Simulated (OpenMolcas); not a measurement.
**ROCCSD(T)/def2-SVPD run of triplet As2**

Aim: the energy of triplet As2. 

The calculation is run with OpenMolcas 26.06.

6 further runs of the same task are left out: 6 set aside as unsound or not needed.

## Step 1: The structure to begin with

As2: 2 atoms, total charge 0, spin state triplet. SMILES of the parent species: `[As]#[As]`. The shape is that of a PBE0-D4/def2-TZVP optimisation. That shape belongs to the parent species and isn't relaxed for this state.

Bond lengths: As1–As2 2.089 Å.

## Step 2: The energy at ROCCSD(T)/def2-SVPD

File mol.xyz:

```xyz
2

As     0.000000     0.000000     0.002480
As     0.000000     0.000000     2.091490
```

File job.input:

```
>>> EXPORT MOLCAS_PRINT=2
&GATEWAY
BasLib
$CurrDir
Coord
mol.xyz
Basis
def2-SVPD
Group
NoSym
&SEWARD
&SCF
UHF
Spin
3
PrOrbitals
0
&RASSCF
FileOrb
$Project.UnaOrb
Spin
3
Nactel
2 0 0
Inactive
32
Ras2
2
OutOrbitals
Canonical
OrbListing
Nothing
&MOTRA
JobIph
Frozen
18
&CCSDT
CCT
Triples
3
Iterations
50
Extrapolation
5 4
```

The basis set def2-SVPD is read from a file made from the Basis Set Exchange's data (not shown).

Launch:

```bash
$ export MOLCAS_MEM=1860
$ pymolcas job.input > job.log
```

Output:

```text
--- Start Module: gateway ---
[...]
--- Stop Module: gateway /rc=_RC_ALL_IS_WELL_ ---
[...]
      Basis functions           76
[...]
       Convergence after  22 Iterations
[...]
::    Total SCF energy                              -4467.8025546730
[...]
      Total spin, S                                     1.0079781848
[...]
      Number of active orbitals                  2
[...]
      Spin quantum number                      1.0
[...]
      Active orbitals                            2
[...]
      Number of CSFs                             1
[...]
      Number of root(s) required                 1
[...]
      Convergence after  7 iterations
[...]
      printout of CI-coefficients larger than  0.05 for root  1
      energy=   -4467.794609
      conf/sym  11     Coeff  Weight
             1  uu   1.00000 1.00000
      Natural orbitals and occupation numbers for root  1
      sym 1:   1.000000   1.000000
      ************************************************************************************************************************
      *                                                    Final results                                                     *
[...]
::    RASSCF root number  1 Total energy:  -4467.79460860
[...]
      Total electronic charge=   66.000000
      Total            charge=   -0.000000
[...]
      Dipole Moment (debye):
      Origin of the operator (angstrom)=    0.0000    0.0000    1.0470
                   X= -6.7987E-08               Y= -1.3496E-08               Z= -1.7171E-07           Total=  1.8517E-07
      Quadrupole Moment (debye*angstrom):
[...]
--- Start Module: motra ---
[...]
      *** WARNING: Default frozen orbitals is overwritten by user input.
      *** Default values:  28
[...]
--- Stop Module: motra /rc=_RC_ALL_IS_WELL_ ---
--- Start Module: ccsdt ---
[...]
      Convergence after                    19  Iterations
      Total energy (diff) :   -4468.22410881      -0.00000002
[...]
 METHOD                       : CCSD+T(CCSD)+<T3(1)WT1>+<T3(1)UT2> = CCSD(T)
[...]
       CCSD     =     -4468.2241088099072
[...]
--- Stop Module: ccsdt /rc=_RC_ALL_IS_WELL_ ---
[...]
```

Run time: 33 s. Hardware: 1 thread of Arm Neoverse V2, shared host; peak memory 0.43 GiB.

## Step 3: Results

Level: ROCCSD(T)/def2-SVPD, 18 core orbitals frozen.

```
      quantity           value
  total energy  -4468.24101 Eh
(T) correction      -16.90 mEh
```
